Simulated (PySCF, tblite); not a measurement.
# C6H5BrN2: geometry, infrared bands and NMR shifts

Aim: predict the infrared bands and NMR shifts of C6H5BrN2 (`N#C[C@@H]1[C@@H](Br)C[C@@H]1C#N`).

The runs use tblite 0.8.0 and PySCF 2.14.0, with density-fitted response routines of our own; the level of theory stands in each step. All values are computed, except where a source is named. Atoms are numbered from 0 throughout.

## 1. The starting structure

14 atoms, charge 0, multiplicity 1; geometry from: force field or distance geometry start.

Bonds of the start (Å): N0–C1 1.17, C1–C2 1.43, C2–C3 1.56, C3–Br4 1.93, C3–C5 1.54, C5–C6 1.55, C6–C7 1.45, C7–N8 1.16, C6–C2 1.57, C2–H9 1.09, C3–H10 1.11, C5–H11 1.09, C5–H12 1.09, C6–H13 1.10.

## 2. Relaxing the molecule with GFN2-xTB

What the job is given:

```
{"job": {"kind": "relax", "xc": "GFN2-xTB", "basis": "xTB"}, "charge": 0, "multiplicity": 1}
N      1.421700    -2.631600     1.058100
C      1.169000    -1.601500     0.559100
C      0.898000    -0.335900    -0.044900
C      0.288400     0.755900     0.883700
Br     1.534700     2.059900     1.580200
C     -0.570800     1.210200    -0.315800
C     -0.402900    -0.212700    -0.908500
C     -1.494600    -1.111500    -0.599900
N     -2.385500    -1.818900    -0.353600
H      1.756200     0.032600    -0.607300
H     -0.326500     0.339100     1.705700
H     -1.588000     1.525700    -0.067300
H     -0.111100     1.988900    -0.927200
H     -0.189400    -0.200600    -1.984600
```

On the command line:

```
OMP_NUM_THREADS=1 python probes_run.py task.json out
```

One launch serves the whole session: the jobs run in the order shown.

Output:

```text
step      E/eV     max force
  0    -686.28352    3.634
  1    -685.80429   12.878
  2    -686.39658    1.004
  3    -686.40606    1.546
  4    -686.42847    0.728
  5    -686.43578    0.388
  6    -686.43991    0.165
  7    -686.44138    0.191
  8    -686.44418    0.166
  9    -686.44541    0.104
 10    -686.44653    0.086
 11    -686.44751    0.121
 12    -686.44867    0.131
 13    -686.44972    0.110
 14    -686.45073    0.095
 15    -686.45187    0.143
 16    -686.45324    0.159
 17    -686.45461    0.113
 18    -686.45571    0.073
 19    -686.45653    0.099
 20    -686.45729    0.112
 21    -686.45809    0.098
 22    -686.45887    0.094
 23    -686.45955    0.062
 24    -686.46012    0.074
 25    -686.46066    0.060
 26    -686.46126    0.079
 27    -686.46199    0.083
 28    -686.46278    0.089
 29    -686.46349    0.071
 30    -686.46405    0.063
 31    -686.46459    0.061
 32    -686.46522    0.088
 33    -686.46586    0.080
 34    -686.46636    0.061
 35    -686.46668    0.043
 36    -686.46694    0.049
 37    -686.46723    0.061
 38    -686.46754    0.059
 39    -686.46789    0.059
 40    -686.46831    0.066
 41    -686.46889    0.085
 42    -686.46960    0.092
 43    -686.47027    0.079
 44    -686.47069    0.051
 45    -686.47094    0.036
 46    -686.47114    0.036
 47    -686.47134    0.052
 48    -686.47153    0.042
 49    -686.47172    0.039
 50    -686.47189    0.032
 51    -686.47204    0.034
 52    -686.47218    0.037
 53    -686.47235    0.036
 54    -686.47256    0.043
 55    -686.47278    0.045
 56    -686.47293    0.027
 57    -686.47299    0.028
 58    -686.47304    0.025
 59    -686.47314    0.026
 60    -686.47326    0.034
 61    -686.47336    0.026
 62    -686.47341    0.014
 63    -686.47344    0.013
 64    -686.47347    0.013
 65    -686.47350    0.020
 66    -686.47354    0.017
 67    -686.47355    0.008
```


Along the way: (not every step is listed) (the energy doesn't fall at every step)

| step | energy from step 0 (eV) | largest force (eV/Å) |
| --- | --- | --- |
| 0 | 0.0000 | 3.6341 |
| 1 | 0.4792 | 12.8777 |
| 2 | -0.1131 | 1.0044 |
| 3 | -0.1225 | 1.5458 |
| 4 | -0.1449 | 0.7279 |
| 5 | -0.1523 | 0.3878 |
| 6 | -0.1564 | 0.1653 |
| 7 | -0.1579 | 0.1908 |
| 8 | -0.1607 | 0.1664 |
| 13 | -0.1662 | 0.1104 |
| 18 | -0.1722 | 0.0731 |
| 23 | -0.1760 | 0.0620 |
| 28 | -0.1793 | 0.0893 |
| 33 | -0.1823 | 0.0798 |
| 38 | -0.1840 | 0.0588 |
| 43 | -0.1868 | 0.0793 |
| 48 | -0.1880 | 0.0417 |
| 53 | -0.1888 | 0.0357 |
| 58 | -0.1895 | 0.0253 |
| 62 | -0.1899 | 0.0142 |
| 63 | -0.1899 | 0.0130 |
| 64 | -0.1900 | 0.0132 |
| 65 | -0.1900 | 0.0202 |
| 66 | -0.1900 | 0.0167 |
| 67 | -0.1900 | 0.0083 |

Distances of close pairs at the start and the end, largest changes first:

| bond | before (Å) | after (Å) | change (Å) |
| --- | --- | --- | --- |
| N0–C1 | 1.172 | 1.142 | -0.030 |
| C7–N8 | 1.164 | 1.142 | -0.022 |
| C3–Br4 | 1.934 | 1.953 | +0.020 |
| C3–H10 | 1.108 | 1.090 | -0.018 |
| C2–C3 | 1.558 | 1.542 | -0.015 |
| C3–C5 | 1.544 | 1.530 | -0.013 |
| C1–C2 | 1.428 | 1.438 | +0.010 |
| C2–C6 | 1.566 | 1.558 | -0.009 |

The end geometry stands in the next job.

## 3. Infrared spectrum with GFN2-xTB

What the job is given:

```
{"job": {"kind": "ir", "xc": "GFN2-xTB", "basis": "xTB"}, "charge": 0, "multiplicity": 1}
N      1.106338    -2.621371     1.178107
C      1.013014    -1.623615     0.630083
C      0.881726    -0.352007    -0.028215
C      0.366371     0.804654     0.851962
Br     1.685817     2.170302     1.308772
C     -0.654631     1.179999    -0.224597
C     -0.359008    -0.153773    -0.948898
C     -1.389449    -1.139032    -0.751380
N     -2.222473    -1.901649    -0.581269
H      1.815367    -0.111313    -0.542995
H     -0.075903     0.468629     1.789594
H     -1.676754     1.313194     0.125100
H     -0.359327     2.045622    -0.814102
H     -0.131766    -0.080112    -2.014330
```

Output:

```text
mode    cm-1     km/mol
  1      34.7      8.11
  2      92.4      1.64
  3     108.8      8.09
  4     170.5     13.76
  5     186.1      4.03
  6     264.4      2.67
  7     292.1      3.00
  8     451.2      4.40
  9     465.5      3.31
 10     496.4      1.03
 11     569.7      5.10
 12     610.0      7.87
 13     777.0      0.94
 14     831.1      7.07
 15     890.0      1.06
 16     988.9      2.33
 17    1008.7      1.17
 18    1031.3      1.58
 19    1048.8      3.63
 20    1105.4      5.25
 21    1121.4      2.61
 22    1133.8      3.56
 23    1162.2      0.34
 24    1189.3      4.20
 25    1216.0     12.90
 26    1249.9     27.44
 27    1260.1     30.49
 28    1288.4      3.53
 29    1457.7      6.28
 30    2407.6     88.95
 31    2413.5    225.74
 32    2960.5      5.43
 33    2969.6      6.29
 34    2985.3      4.20
 35    3021.9      8.01
 36    3025.8     11.17
```

Which atoms move in the most intense modes:

| cm⁻¹ | km/mol | atoms |
| --- | --- | --- |
| 35 | 8.1 | N8 29 %, C5 24 %, Br4 11 % |
| 170 | 13.8 | N0 20 %, C2 15 %, N8 14 %, C3 12 % |
| 1216 | 12.9 | H10 57 %, H11 16 %, C3 11 % |
| 1250 | 27.4 | H12 39 %, C5 24 %, H11 18 % |
| 1260 | 30.5 | C6 21 %, C2 20 %, H9 17 %, H13 13 % |
| 2408 | 89.0 | C1 45 %, N0 30 %, C7 15 % |
| 2414 | 225.7 | C7 45 %, N8 30 %, C1 15 % |
| 3026 | 11.2 | H12 80 %, H11 14 % |

## 4. Nuclear shieldings: PBE0/pcSseg-1

Same as in step 3 but for these lines:

```diff
@@ -1,2 +1,2 @@
-{"job": {"kind": "ir", "xc": "GFN2-xTB", "basis": "xTB"}, "charge": 0, "multiplicity": 1}
+{"job": {"kind": "nmr", "xc": "PBE0", "basis": "pcSseg-1"}, "charge": 0, "multiplicity": 1}
 N      1.106338    -2.621371     1.178107
```

Method: GIAO PBE0/pcSseg-1 NMR shielding, non-relativistic, gas phase.

Output:

```text
coarse grid: 61016 points
cycle   1  E = -2914.1248160984  dE =  2.451e-01  |g| = 9.008e-01  |ddm| = 3.788e+00
cycle   2  E = -2913.7201609541  dE =  4.047e-01  |g| = 1.515e+00  |ddm| = 1.887e+00
cycle   3  E = -2914.1940012603  dE = -4.738e-01  |g| = 4.147e-01  |ddm| = 1.535e+00
cycle   4  E = -2914.2273918772  dE = -3.339e-02  |g| = 6.249e-02  |ddm| = 2.721e-01
cycle   5  E = -2914.2278943422  dE = -5.025e-04  |g| = 1.792e-02  |ddm| = 6.209e-02
cycle   6  E = -2914.2279642671  dE = -6.992e-05  |g| = 6.044e-03  |ddm| = 1.861e-02
cycle   7  E = -2914.2279702691  dE = -6.002e-06  |g| = 2.461e-03  |ddm| = 6.712e-03
final grid: 129168 points
cycle   8  E = -2914.2279857048  dE =  4.291e-06  |g| = 5.141e-03  |ddm| = 6.384e-03
cycle   9  E = -2914.2279639842  dE =  2.172e-05  |g| = 1.133e-02  |ddm| = 1.161e-02
cycle  10  E = -2914.2279913035  dE = -2.732e-05  |g| = 7.807e-04  |ddm| = 7.817e-03
cycle  11  E = -2914.2279914320  dE = -1.285e-07  |g| = 1.202e-04  |ddm| = 6.640e-04
cycle  12  E = -2914.2279914349  dE = -2.885e-09  |g| = 3.776e-05  |ddm| = 1.139e-04
cycle  13  E = -2914.2279914352  dE = -2.847e-10  |g| = 1.103e-05  |ddm| = 3.726e-05
converged SCF energy = -2914.2279914352

GIAO shielding tensors (ppm)
atom      isotropic    diamagn.    paramagn.     s11        s22        s33       span
  0 N      -51.651     339.244    -390.895   -220.274   -203.968    269.290    489.563
  1 C       66.405     258.759    -192.353    -49.589    -46.396    295.201    344.791
  2 C      147.878     248.960    -101.082    131.941    136.491    175.204     43.263
  3 C      129.036     244.381    -115.345     96.407    134.792    155.908     59.501
  4 Br    1992.583    3120.698   -1128.115   1454.003   1594.890   2928.856   1474.853
  5 C      146.642     246.650    -100.008    127.478    133.585    178.864     51.386
  6 C      164.057     249.509     -85.451    151.630    165.679    174.863     23.233
  7 C       64.297     260.139    -195.842    -54.138    -46.911    293.939    348.077
  8 N      -46.492     339.423    -385.914   -218.715   -199.794    279.034    497.749
  9 H       28.343      28.331       0.012     25.211     28.733     31.084      5.874
 10 H       26.898      28.682      -1.784     21.764     26.755     32.175     10.411
 11 H       28.704      28.802      -0.098     24.931     27.168     34.014      9.083
 12 H       28.910      29.029      -0.119     24.651     29.485     32.595      7.944
 13 H       28.480      28.293       0.187     23.189     27.849     34.402     11.213
```

Run time: 36 s. Hardware: 1 thread of Arm Neoverse V2, shared host; peak memory 0.88 GiB.

The references, computed at this level on geometries of the same kind, shield at (ppm): 1H TMS 31.72, 13C TMS 186.9, 15N NH3 267.7, 79Br HBr 2622. Their shielding less the atom's gives the shift. The references are single molecules in the gas phase, so shifts against H2O, NH3, PH3, H3PO4 or CFCl3 are not on the usual liquid scales and can be off by tens of ppm.

| atoms | environment | σ (ppm) | δ (ppm) | δ scaled to CDCl3 |
| --- | --- | --- | --- | --- |
| C7 | nitrile carbon | 64.3 | 122.6 | 117.8 |
| C1 | nitrile carbon | 66.4 | 120.5 | 115.7 |
| C3 | sp3 CH bonded to Br | 129.0 | 57.9 | 39.7 |
| C5 | sp3 CH2 in a ring | 146.6 | 40.3 | 37.4 |
| C2 | sp3 CH α to a nitrile | 147.9 | 39.0 | 36.2 |
| C6 | sp3 CH α to a nitrile | 164.1 | 22.9 | 20.4 |
| H10 | hydrogen on an sp3 CH bonded to Br | 26.90 | 4.82 | 4.65 |
| H9 | hydrogen on an sp3 CH α to a nitrile | 28.34 | 3.37 | 3.29 |
| H13 | hydrogen on an sp3 CH α to a nitrile | 28.48 | 3.24 | 3.16 |
| H11 | hydrogen on an sp3 CH2 in a ring | 28.70 | 3.01 | 2.95 |
| H12 | hydrogen on an sp3 CH2 in a ring | 28.91 | 2.81 | 2.75 |
| N0 | nitrile nitrogen | -51.7 | 319.4 | – |
| N8 | nitrile nitrogen | -46.5 | 314.2 | – |
| Br4 | bromine bonded to C | 1993 | 629 | – |

The scaled column applies a straight-line fit of computed shieldings to shifts measured in CDCl3, with any fitted terms for Cl, Br or S neighbours (root-mean-square error 0.16 ppm for H, 1.9 ppm for C).

The run also stored atomic charges by several schemes (e):

| atoms | Mulliken | IAO | Hirshfeld | ESP fit |
| --- | --- | --- | --- | --- |
| N0 | -0.21 | -0.21 | -0.20 | -0.37 |
| C1 | 0.16 | 0.13 | 0.08 | 0.19 |
| C2 | -0.14 | -0.14 | 0.00 | 0.27 |
| C3 | -0.21 | -0.14 | 0.00 | -0.46 |
| Br4 | -0.08 | -0.05 | -0.03 | -0.05 |
| C5 | -0.01 | -0.26 | -0.06 | 0.01 |
| C6 | -0.28 | -0.14 | 0.01 | -0.14 |
| C7 | 0.14 | 0.12 | 0.08 | 0.31 |
| N8 | -0.22 | -0.22 | -0.20 | -0.41 |

Mayer bond orders: N0–C1 3.04, C1–C2 0.99, C2–C3 0.90, C3–Br4 1.03, C3–C5 0.97, C5–C6 1.00, C6–C7 0.97, C7–N8 3.05, C6–C2 0.95.

Ring of atoms C2, C3, C5, C6: NICS(0) -1.8, NICS(1) -1.1, NICS(1)zz 3.6 ppm (means of both faces).

## 5. What came out

| quantity | value |
| --- | --- |
| strongest single infrared mode (GFN2-xTB) | 2414 cm⁻¹, 226 km/mol |
| zero-point energy (GFN2-xTB) | 60.5 kcal/mol |
| 13C shifts against TMS (PBE0/pcSseg-1) | 122.6, 120.5, 57.9, 40.3, 39.0, 22.9 ppm |
| 1H shifts against TMS (PBE0/pcSseg-1) | 4.82, 3.37, 3.24, 3.01, 2.81 ppm |
| 15N shifts against NH3 (PBE0/pcSseg-1) | 319.4, 314.2 ppm |
| 79Br shifts against HBr (PBE0/pcSseg-1) | 629 ppm |

**Reading.** Over 67 steps the energy fell by 0.190 eV; of the close pairs, N0–C1 changed most, 1.172 to 1.142 Å. All 36 modes are real, so the xTB geometry is a minimum. The strongest single mode, at 2414 cm⁻¹, moves mainly C7 and N8. Unscaled tight-binding wavenumbers are off by several per cent, some by more. Its intensities can rank the bands wrongly. C3 stands next to heavy halogen, whose spin-orbit shielding this run leaves out, so the computed shift lies too far downfield, most of all for carbon beside Br or I. The most deshielded hydrogen is H10 (hydrogen on an sp3 CH bonded to Br), at 4.82 ppm: its carbon carries Br, which withdraws density. At PBE0/pcSseg-1: The largest span, 1475 ppm, is at Br4, where the paramagnetic term is -1128 ppm. Spin-orbit coupling is left out, which matters for shieldings and couplings at and beside the heavy atoms.
